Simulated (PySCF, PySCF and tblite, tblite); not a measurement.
# C6H9FOSi: conformers and averaged spectra, part 2 of 4

PySCF and tblite. Atoms count from 0. Earlier steps stand in the parts before.

## 5. Single-point energy, conformer 1: B3LYP/def2-SVP in acetonitrile

What the job is given:

```
{"job": {"xc": "B3LYP", "basis": "def2-SVP", "solvent": "acetonitrile", "kind": "sp"}, "charge": 0, "multiplicity": 1}
C      2.321667     1.193093     0.174867
Si     1.334317    -0.318745     0.731388
C     -0.064210    -0.649422    -0.529603
C     -0.991896    -1.862436    -0.234750
C     -2.067289    -0.846359    -0.094603
F     -3.345228    -0.997817     0.251882
C     -1.295618     0.219469    -0.368690
C     -1.523172     1.642215    -0.435892
O     -0.667711     2.479818    -0.601203
H      3.041345     1.491097     0.931170
H      1.662505     2.036012    -0.014682
H      2.871099     0.992331    -0.741312
H      2.158556    -1.536235     0.754666
H      0.709803    -0.131842     2.046293
H      0.317772    -0.647923    -1.550248
H     -0.762790    -2.420751     0.671481
H     -1.119551    -2.561879    -1.059658
H     -2.588359     1.925692    -0.317619
```

The log of the run:

```text
coarse grid: 15896 points
cycle   1  E = -697.8901450982  dE =  1.246e+00  |g| = 9.443e-01  |ddm| = 4.711e+00
cycle   2  E = -697.3738316116  dE =  5.163e-01  |g| = 1.814e+00  |ddm| = 3.571e+00
cycle   3  E = -698.0638608801  dE = -6.900e-01  |g| = 2.320e-01  |ddm| = 2.805e+00
cycle   4  E = -698.0747470586  dE = -1.089e-02  |g| = 8.349e-02  |ddm| = 3.318e-01
cycle   5  E = -698.0761094492  dE = -1.362e-03  |g| = 2.005e-02  |ddm| = 8.776e-02
cycle   6  E = -698.0761908659  dE = -8.142e-05  |g| = 8.121e-03  |ddm| = 2.465e-02
cycle   7  E = -698.0762050048  dE = -1.414e-05  |g| = 2.379e-03  |ddm| = 8.555e-03
cycle   8  E = -698.0762063225  dE = -1.318e-06  |g| = 7.357e-04  |ddm| = 3.063e-03
final grid: 150336 points
cycle   9  E = -698.1901837897  dE = -3.604e-05  |g| = 7.543e-03  |ddm| = 3.731e-02
cycle  10  E = -698.1901637481  dE =  2.004e-05  |g| = 1.257e-02  |ddm| = 1.952e-02
cycle  11  E = -698.1901958725  dE = -3.212e-05  |g| = 1.674e-03  |ddm| = 1.324e-02
cycle  12  E = -698.1901964411  dE = -5.686e-07  |g| = 2.943e-04  |ddm| = 1.926e-03
cycle  13  E = -698.1901964548  dE = -1.373e-08  |g| = 1.220e-04  |ddm| = 3.849e-04
cycle  14  E = -698.1901964575  dE = -2.687e-09  |g| = 2.993e-05  |ddm| = 1.386e-04
cycle  15  E = -698.1901964577  dE = -2.372e-10  |g| = 7.635e-06  |ddm| = 4.229e-05
converged SCF energy = -698.1901964577
```

It took 13 s on 1 thread of Arm Neoverse V1, shared host; peak memory 0.79 GiB.

In short: HOMO -6.99 eV, LUMO -1.78 eV; dipole 3.31 D.

## 6. Shieldings, conformer 2: B97-2/pcSseg-1 in acetonitrile

What the job is given:

```
{"job": {"xc": "B97-2", "basis": "pcSseg-1", "solvent": "acetonitrile", "kind": "nmr", "pop": false}, "charge": 0, "multiplicity": 1}
C     -1.970680    -0.752414     0.496581
Si    -1.370313     0.207252    -1.023611
C      0.447126     0.725078    -0.730610
C      0.749552     1.689980     0.452153
C      1.509755     0.547219     1.024990
F      2.129762     0.437025     2.200093
C      1.278489    -0.301178     0.009442
C      1.568088    -1.685365    -0.272460
O      1.066085    -2.316752    -1.172245
H     -3.030294    -0.977058     0.423703
H     -1.815983    -0.198448     1.419220
H     -1.441457    -1.697233     0.586149
H     -1.433690    -0.597521    -2.240227
H     -2.131090     1.456682    -1.178851
H      0.911086     1.045583    -1.662476
H     -0.114219     2.007893     1.033940
H      1.345276     2.565223     0.197367
H      2.293748    -2.149649     0.425184
```

The log of the run:

```text
coarse grid: 15896 points
cycle   1  E = -698.1618699266  dE =  1.298e+00  |g| = 9.191e-01  |ddm| = 4.019e+00
cycle   2  E = -697.7267409117  dE =  4.351e-01  |g| = 1.711e+00  |ddm| = 2.624e+00
cycle   3  E = -698.3210565615  dE = -5.943e-01  |g| = 2.084e-01  |ddm| = 2.059e+00
cycle   4  E = -698.3294014695  dE = -8.345e-03  |g| = 7.698e-02  |ddm| = 2.394e-01
cycle   5  E = -698.3305127994  dE = -1.111e-03  |g| = 1.616e-02  |ddm| = 6.805e-02
cycle   6  E = -698.3305581616  dE = -4.536e-05  |g| = 7.813e-03  |ddm| = 1.895e-02
cycle   7  E = -698.3305713894  dE = -1.323e-05  |g| = 1.952e-03  |ddm| = 7.167e-03
cycle   8  E = -698.3305722418  dE = -8.524e-07  |g| = 6.307e-04  |ddm| = 2.339e-03
final grid: 150336 points
cycle   9  E = -698.3893983110  dE = -7.095e-05  |g| = 8.730e-03  |ddm| = 4.212e-02
cycle  10  E = -698.3893808230  dE =  1.749e-05  |g| = 1.333e-02  |ddm| = 1.752e-02
cycle  11  E = -698.3894087820  dE = -2.796e-05  |g| = 1.603e-03  |ddm| = 1.206e-02
cycle  12  E = -698.3894091871  dE = -4.050e-07  |g| = 6.386e-04  |ddm| = 1.605e-03
cycle  13  E = -698.3894092526  dE = -6.547e-08  |g| = 1.174e-04  |ddm| = 5.571e-04
cycle  14  E = -698.3894092551  dE = -2.524e-09  |g| = 4.999e-05  |ddm| = 1.473e-04
cycle  15  E = -698.3894092556  dE = -5.525e-10  |g| = 1.028e-05  |ddm| = 4.782e-05
converged SCF energy = -698.3894092556

GIAO shielding tensors (ppm)
atom      isotropic    diamagn.    paramagn.     s11        s22        s33       span
  0 C      197.561     254.548     -56.987    193.462    198.138    201.082      7.620
  1 Si     395.739     881.424    -485.685    362.879    396.477    427.862     64.984
  2 C      170.508     254.670     -84.162    149.215    170.439    191.870     42.655
  3 C      149.127     256.314    -107.187    134.452    150.616    162.313     27.861
  4 C       17.156     256.047    -238.892    -63.062     35.583     78.946    142.008
  5 F      231.351     474.728    -243.377     78.187    258.881    356.986    278.799
  6 C       59.251     265.859    -206.608    -24.665     93.219    109.199    133.864
  7 C        0.150     244.186    -244.036    -79.783    -25.477    105.709    185.491
  8 O     -246.547     404.281    -650.829   -807.595   -332.654    400.606   1208.201
  9 H       31.764      28.947       2.817     27.067     27.892     40.333     13.266
 10 H       31.798      32.814      -1.017     26.565     30.553     38.274     11.708
 11 H       31.935      33.080      -1.144     27.009     30.506     38.292     11.283
 12 H       27.531      30.541      -3.010     24.329     25.297     32.968      8.639
 13 H       27.735      30.095      -2.361     24.490     25.712     33.002      8.512
 14 H       29.761      31.835      -2.074     25.059     27.460     36.763     11.704
 15 H       28.891      31.754      -2.863     25.043     28.527     33.102      8.059
 16 H       28.476      29.136      -0.660     24.815     25.908     34.704      9.888
 17 H       21.838      27.179      -5.341     19.371     21.112     25.030      5.659
```

Wall time 33 s (1 thread of Arm Neoverse V1, shared host); peak memory 1.1 GiB.

In short: HOMO -7.11 eV, LUMO -1.79 eV; dipole 3.96 D.

## 7. Single-point energy, conformer 2: B3LYP/def2-SVP in acetonitrile

Changed since step 6:

```diff
@@ -1,2 +1,2 @@
-{"job": {"xc": "B97-2", "basis": "pcSseg-1", "solvent": "acetonitrile", "kind": "nmr", "pop": false}, "charge": 0, "multiplicity": 1}
+{"job": {"xc": "B3LYP", "basis": "def2-SVP", "solvent": "acetonitrile", "kind": "sp"}, "charge": 0, "multiplicity": 1}
 C     -1.970680    -0.752414     0.496581
```

The log of the run:

```text
coarse grid: 15896 points
cycle   1  E = -697.8871724520  dE =  1.247e+00  |g| = 9.503e-01  |ddm| = 4.728e+00
cycle   2  E = -697.3691079622  dE =  5.181e-01  |g| = 1.819e+00  |ddm| = 3.595e+00
cycle   3  E = -698.0633724387  dE = -6.943e-01  |g| = 2.287e-01  |ddm| = 2.823e+00
cycle   4  E = -698.0737862751  dE = -1.041e-02  |g| = 8.581e-02  |ddm| = 3.347e-01
cycle   5  E = -698.0752602512  dE = -1.474e-03  |g| = 1.894e-02  |ddm| = 9.273e-02
cycle   6  E = -698.0753305777  dE = -7.033e-05  |g| = 8.560e-03  |ddm| = 2.471e-02
cycle   7  E = -698.0753469181  dE = -1.634e-05  |g| = 2.336e-03  |ddm| = 9.284e-03
cycle   8  E = -698.0753481741  dE = -1.256e-06  |g| = 7.294e-04  |ddm| = 3.139e-03
final grid: 150336 points
cycle   9  E = -698.1888435108  dE = -3.732e-05  |g| = 7.671e-03  |ddm| = 4.444e-02
cycle  10  E = -698.1888231628  dE =  2.035e-05  |g| = 1.258e-02  |ddm| = 1.997e-02
cycle  11  E = -698.1888565173  dE = -3.335e-05  |g| = 1.699e-03  |ddm| = 1.364e-02
cycle  12  E = -698.1888570989  dE = -5.816e-07  |g| = 2.803e-04  |ddm| = 1.916e-03
cycle  13  E = -698.1888571111  dE = -1.214e-08  |g| = 1.293e-04  |ddm| = 3.801e-04
cycle  14  E = -698.1888571141  dE = -2.971e-09  |g| = 2.957e-05  |ddm| = 1.416e-04
cycle  15  E = -698.1888571143  dE = -2.144e-10  |g| = 7.275e-06  |ddm| = 4.281e-05
converged SCF energy = -698.1888571143
```

Run time: 14 s. Hardware: 1 thread of Arm Neoverse V1, shared host; peak memory 0.79 GiB.

In short: HOMO -6.99 eV, LUMO -1.77 eV; dipole 3.73 D.

## 8. Shieldings, conformer 3: B97-2/pcSseg-1 in acetonitrile

What the job is given:

```
{"job": {"xc": "B97-2", "basis": "pcSseg-1", "solvent": "acetonitrile", "kind": "nmr", "pop": false}, "charge": 0, "multiplicity": 1}
C      2.684978    -0.672278    -0.395483
Si     0.832185    -1.070652    -0.521564
C     -0.091283     0.180546     0.588434
C     -0.112118     1.668867     0.132876
C     -1.578451     1.470339    -0.015969
F     -2.509905     2.304510    -0.477814
C     -1.591212     0.189501     0.389282
C     -2.588887    -0.844120     0.513587
O     -2.347369    -2.004704     0.746768
H      3.049479    -0.784666     0.621623
H      2.906551     0.342891    -0.712479
H      3.261948    -1.343086    -1.023472
H      0.364050    -0.858362    -1.898234
H      0.546516    -2.423871    -0.055879
H      0.189464     0.062230     1.634830
H      0.416314     1.884870    -0.794703
H      0.187431     2.392718     0.889397
H     -3.628449    -0.488415     0.367143
```

The log of the run:

```text
coarse grid: 15896 points
cycle   1  E = -698.1612490823  dE =  1.297e+00  |g| = 9.213e-01  |ddm| = 4.025e+00
cycle   2  E = -697.7252459299  dE =  4.360e-01  |g| = 1.713e+00  |ddm| = 2.619e+00
cycle   3  E = -698.3215029278  dE = -5.963e-01  |g| = 2.077e-01  |ddm| = 2.052e+00
cycle   4  E = -698.3298751702  dE = -8.372e-03  |g| = 7.572e-02  |ddm| = 2.368e-01
cycle   5  E = -698.3309384737  dE = -1.063e-03  |g| = 1.651e-02  |ddm| = 6.632e-02
cycle   6  E = -698.3309880242  dE = -4.955e-05  |g| = 7.293e-03  |ddm| = 1.908e-02
cycle   7  E = -698.3309989180  dE = -1.089e-05  |g| = 1.996e-03  |ddm| = 6.503e-03
cycle   8  E = -698.3309998295  dE = -9.115e-07  |g| = 6.153e-04  |ddm| = 2.330e-03
final grid: 150336 points
cycle   9  E = -698.3894152399  dE = -6.883e-05  |g| = 8.772e-03  |ddm| = 4.179e-02
cycle  10  E = -698.3893967841  dE =  1.846e-05  |g| = 1.357e-02  |ddm| = 1.738e-02
cycle  11  E = -698.3894256600  dE = -2.888e-05  |g| = 1.572e-03  |ddm| = 1.212e-02
cycle  12  E = -698.3894260393  dE = -3.793e-07  |g| = 6.557e-04  |ddm| = 1.570e-03
cycle  13  E = -698.3894261086  dE = -6.934e-08  |g| = 1.033e-04  |ddm| = 5.655e-04
cycle  14  E = -698.3894261104  dE = -1.847e-09  |g| = 4.769e-05  |ddm| = 1.311e-04
cycle  15  E = -698.3894261110  dE = -5.111e-10  |g| = 9.629e-06  |ddm| = 4.635e-05
converged SCF energy = -698.3894261110

GIAO shielding tensors (ppm)
atom      isotropic    diamagn.    paramagn.     s11        s22        s33       span
  0 C      193.515     252.965     -59.450    191.019    192.357    197.169      6.150
  1 Si     388.272     882.202    -493.930    361.235    381.684    421.897     60.662
  2 C      168.756     253.457     -84.701    150.823    167.436    188.009     37.186
  3 C      148.501     254.549    -106.049    135.982    147.697    161.823     25.841
  4 C       16.762     258.689    -241.927    -63.186     35.111     78.360    141.546
  5 F      231.882     473.785    -241.903     79.473    258.425    357.748    278.275
  6 C       58.870     265.786    -206.916    -24.166     92.172    108.603    132.769
  7 C        0.773     241.988    -241.214    -78.887    -23.492    104.699    183.587
  8 O     -251.165     404.674    -655.839   -817.029   -334.750    398.285   1215.315
  9 H       31.553      30.821       0.732     27.168     29.074     38.416     11.248
 10 H       31.494      31.687      -0.193     26.429     30.164     37.889     11.460
 11 H       31.645      28.463       3.181     27.013     28.066     39.854     12.841
 12 H       28.172      31.583      -3.411     25.110     27.111     32.296      7.186
 13 H       27.390      31.462      -4.072     23.023     26.603     32.543      9.519
 14 H       29.807      33.294      -3.487     25.976     27.661     35.783      9.807
 15 H       28.839      31.795      -2.956     24.640     28.837     33.038      8.398
 16 H       28.450      29.955      -1.505     24.871     26.264     34.214      9.343
 17 H       21.890      25.723      -3.834     19.325     21.267     25.078      5.753
```

Run time: 33 s. Hardware: 1 thread of Arm Neoverse V1, shared host; peak memory 1.1 GiB.

This run: HOMO -7.08 eV, LUMO -1.77 eV; dipole 4.50 D.

## 9. Single-point energy, conformer 3: B3LYP/def2-SVP in acetonitrile

Changed since step 8:

```diff
@@ -1,2 +1,2 @@
-{"job": {"xc": "B97-2", "basis": "pcSseg-1", "solvent": "acetonitrile", "kind": "nmr", "pop": false}, "charge": 0, "multiplicity": 1}
+{"job": {"xc": "B3LYP", "basis": "def2-SVP", "solvent": "acetonitrile", "kind": "sp"}, "charge": 0, "multiplicity": 1}
 C      2.684978    -0.672278    -0.395483
```

The log of the run:

```text
coarse grid: 15896 points
cycle   1  E = -697.8857886478  dE =  1.246e+00  |g| = 9.536e-01  |ddm| = 4.718e+00
cycle   2  E = -697.3652595270  dE =  5.205e-01  |g| = 1.823e+00  |ddm| = 3.591e+00
cycle   3  E = -698.0635853169  dE = -6.983e-01  |g| = 2.279e-01  |ddm| = 2.815e+00
cycle   4  E = -698.0740300748  dE = -1.044e-02  |g| = 8.477e-02  |ddm| = 3.296e-01
cycle   5  E = -698.0754553198  dE = -1.425e-03  |g| = 1.932e-02  |ddm| = 8.905e-02
cycle   6  E = -698.0755314179  dE = -7.610e-05  |g| = 7.922e-03  |ddm| = 2.401e-02
cycle   7  E = -698.0755446599  dE = -1.324e-05  |g| = 2.440e-03  |ddm| = 8.465e-03
cycle   8  E = -698.0755460600  dE = -1.400e-06  |g| = 7.309e-04  |ddm| = 3.104e-03
final grid: 150336 points
cycle   9  E = -698.1886074214  dE = -3.492e-05  |g| = 7.269e-03  |ddm| = 4.150e-02
cycle  10  E = -698.1885891367  dE =  1.828e-05  |g| = 1.205e-02  |ddm| = 1.873e-02
cycle  11  E = -698.1886187773  dE = -2.964e-05  |g| = 1.566e-03  |ddm| = 1.271e-02
cycle  12  E = -698.1886192748  dE = -4.975e-07  |g| = 2.922e-04  |ddm| = 1.789e-03
cycle  13  E = -698.1886192890  dE = -1.423e-08  |g| = 1.157e-04  |ddm| = 3.962e-04
cycle  14  E = -698.1886192914  dE = -2.357e-09  |g| = 3.171e-05  |ddm| = 1.271e-04
cycle  15  E = -698.1886192917  dE = -2.558e-10  |g| = 7.107e-06  |ddm| = 4.526e-05
converged SCF energy = -698.1886192917
```

It took 13 s on 1 thread of Arm Neoverse V1, shared host; peak memory 0.79 GiB.

This run: HOMO -6.95 eV, LUMO -1.75 eV; dipole 4.32 D.

## 10. Shieldings, conformer 4: B97-2/pcSseg-1 in acetonitrile

What the job is given:

```
{"job": {"xc": "B97-2", "basis": "pcSseg-1", "solvent": "acetonitrile", "kind": "nmr", "pop": false}, "charge": 0, "multiplicity": 1}
C     -1.986023     0.106965    -0.824239
Si    -1.040073     1.359285     0.235841
C      0.571649     0.538972     0.854147
C      0.401487    -0.721529     1.750816
C      1.065376    -1.451474     0.637171
F      1.316115    -2.748369     0.520170
C      1.252093    -0.373071    -0.146333
C      1.812959    -0.113040    -1.452857
O      2.338202    -0.922312    -2.177184
H     -1.396284    -0.206065    -1.682105
H     -2.911831     0.531945    -1.199590
H     -2.242869    -0.787185    -0.262348
H     -0.673762     2.544975    -0.544615
H     -1.811771     1.746872     1.422621
H      1.249060     1.273522     1.289348
H     -0.623815    -1.022560     1.960366
H      0.960454    -0.701336     2.685316
H      1.710273     0.950724    -1.754692
```

The log of the run:

```text
coarse grid: 15896 points
cycle   1  E = -698.1599692399  dE =  1.302e+00  |g| = 9.169e-01  |ddm| = 4.053e+00
cycle   2  E = -697.7482703033  dE =  4.117e-01  |g| = 1.680e+00  |ddm| = 2.756e+00
cycle   3  E = -698.3182635583  dE = -5.700e-01  |g| = 2.073e-01  |ddm| = 2.149e+00
cycle   4  E = -698.3264558368  dE = -8.192e-03  |g| = 7.644e-02  |ddm| = 2.352e-01
cycle   5  E = -698.3275500803  dE = -1.094e-03  |g| = 2.004e-02  |ddm| = 7.001e-02
cycle   6  E = -698.3276311704  dE = -8.109e-05  |g| = 8.029e-03  |ddm| = 2.330e-02
cycle   7  E = -698.3276459455  dE = -1.478e-05  |g| = 2.113e-03  |ddm| = 7.949e-03
cycle   8  E = -698.3276469092  dE = -9.637e-07  |g| = 6.326e-04  |ddm| = 2.631e-03
final grid: 150336 points
cycle   9  E = -698.3865696020  dE = -7.178e-05  |g| = 8.469e-03  |ddm| = 4.495e-02
cycle  10  E = -698.3865535443  dE =  1.606e-05  |g| = 1.288e-02  |ddm| = 1.715e-02
cycle  11  E = -698.3865793730  dE = -2.583e-05  |g| = 1.401e-03  |ddm| = 1.180e-02
cycle  12  E = -698.3865796522  dE = -2.792e-07  |g| = 6.577e-04  |ddm| = 1.488e-03
cycle  13  E = -698.3865797233  dE = -7.111e-08  |g| = 1.049e-04  |ddm| = 5.798e-04
cycle  14  E = -698.3865797251  dE = -1.839e-09  |g| = 5.031e-05  |ddm| = 1.368e-04
cycle  15  E = -698.3865797257  dE = -5.657e-10  |g| = 1.091e-05  |ddm| = 4.891e-05
converged SCF energy = -698.3865797257

GIAO shielding tensors (ppm)
atom      isotropic    diamagn.    paramagn.     s11        s22        s33       span
  0 C      198.154     254.251     -56.097    193.584    199.024    201.853      8.269
  1 Si     395.816     881.125    -485.310    360.598    396.971    429.879     69.281
  2 C      170.109     254.450     -84.342    151.855    168.721    189.750     37.895
  3 C      148.716     256.654    -107.938    135.169    148.657    162.321     27.152
  4 C       20.601     254.630    -234.029    -45.169     28.328     78.643    123.812
  5 F      223.482     473.700    -250.218     61.175    248.461    360.810    299.634
  6 C       62.258     266.466    -204.208    -27.611    104.201    110.186    137.797
  7 C       -1.729     245.272    -247.001    -79.780    -22.497     97.090    176.871
  8 O     -273.783     397.310    -671.093   -858.986   -349.574    387.211   1246.198
  9 H       31.734      32.955      -1.221     26.563     30.328     38.311     11.748
 10 H       31.716      28.787       2.928     26.922     27.989     40.236     13.314
 11 H       31.746      32.276      -0.530     26.635     30.232     38.371     11.736
 12 H       27.530      30.201      -2.671     24.016     25.654     32.920      8.904
 13 H       27.679      29.823      -2.144     24.439     25.675     32.923      8.484
 14 H       29.430      31.450      -2.020     24.623     27.002     36.666     12.043
 15 H       28.962      31.672      -2.710     25.068     28.655     33.164      8.096
 16 H       28.516      29.050      -0.534     24.963     25.877     34.708      9.745
 17 H       22.535      29.282      -6.747     20.007     21.833     25.763      5.756
```

It took 33 s on 1 thread of Arm Neoverse V1, shared host; peak memory 1.1 GiB.

In short: HOMO -7.07 eV, LUMO -1.88 eV; dipole 5.23 D.

## 11. Single-point energy, conformer 4: B3LYP/def2-SVP in acetonitrile

Changed since step 10:

```diff
@@ -1,2 +1,2 @@
-{"job": {"xc": "B97-2", "basis": "pcSseg-1", "solvent": "acetonitrile", "kind": "nmr", "pop": false}, "charge": 0, "multiplicity": 1}
+{"job": {"xc": "B3LYP", "basis": "def2-SVP", "solvent": "acetonitrile", "kind": "sp"}, "charge": 0, "multiplicity": 1}
 C     -1.986023     0.106965    -0.824239
```

The log of the run:

```text
coarse grid: 15896 points
cycle   1  E = -697.8829960189  dE =  1.252e+00  |g| = 9.523e-01  |ddm| = 4.697e+00
cycle   2  E = -697.3858196591  dE =  4.972e-01  |g| = 1.796e+00  |ddm| = 3.707e+00
cycle   3  E = -698.0600306707  dE = -6.742e-01  |g| = 2.274e-01  |ddm| = 2.887e+00
cycle   4  E = -698.0702132436  dE = -1.018e-02  |g| = 8.650e-02  |ddm| = 3.240e-01
cycle   5  E = -698.0716956453  dE = -1.482e-03  |g| = 2.352e-02  |ddm| = 9.449e-02
cycle   6  E = -698.0718160746  dE = -1.204e-04  |g| = 8.725e-03  |ddm| = 3.037e-02
cycle   7  E = -698.0718337521  dE = -1.768e-05  |g| = 2.493e-03  |ddm| = 1.020e-02
cycle   8  E = -698.0718351373  dE = -1.385e-06  |g| = 7.502e-04  |ddm| = 3.402e-03
final grid: 150336 points
cycle   9  E = -698.1855227424  dE = -3.808e-05  |g| = 7.305e-03  |ddm| = 4.961e-02
cycle  10  E = -698.1855045387  dE =  1.820e-05  |g| = 1.202e-02  |ddm| = 1.896e-02
cycle  11  E = -698.1855341016  dE = -2.956e-05  |g| = 1.594e-03  |ddm| = 1.280e-02
cycle  12  E = -698.1855346141  dE = -5.126e-07  |g| = 2.771e-04  |ddm| = 1.889e-03
cycle  13  E = -698.1855346260  dE = -1.182e-08  |g| = 1.276e-04  |ddm| = 3.685e-04
cycle  14  E = -698.1855346289  dE = -2.972e-09  |g| = 2.690e-05  |ddm| = 1.357e-04
cycle  15  E = -698.1855346291  dE = -1.817e-10  |g| = 5.791e-06  |ddm| = 3.905e-05
converged SCF energy = -698.1855346291
```

It took 14 s on 1 thread of Arm Neoverse V1, shared host; peak memory 0.79 GiB.

In short: HOMO -6.95 eV, LUMO -1.86 eV; dipole 4.71 D.

(Part 2 of 4 ends here.)
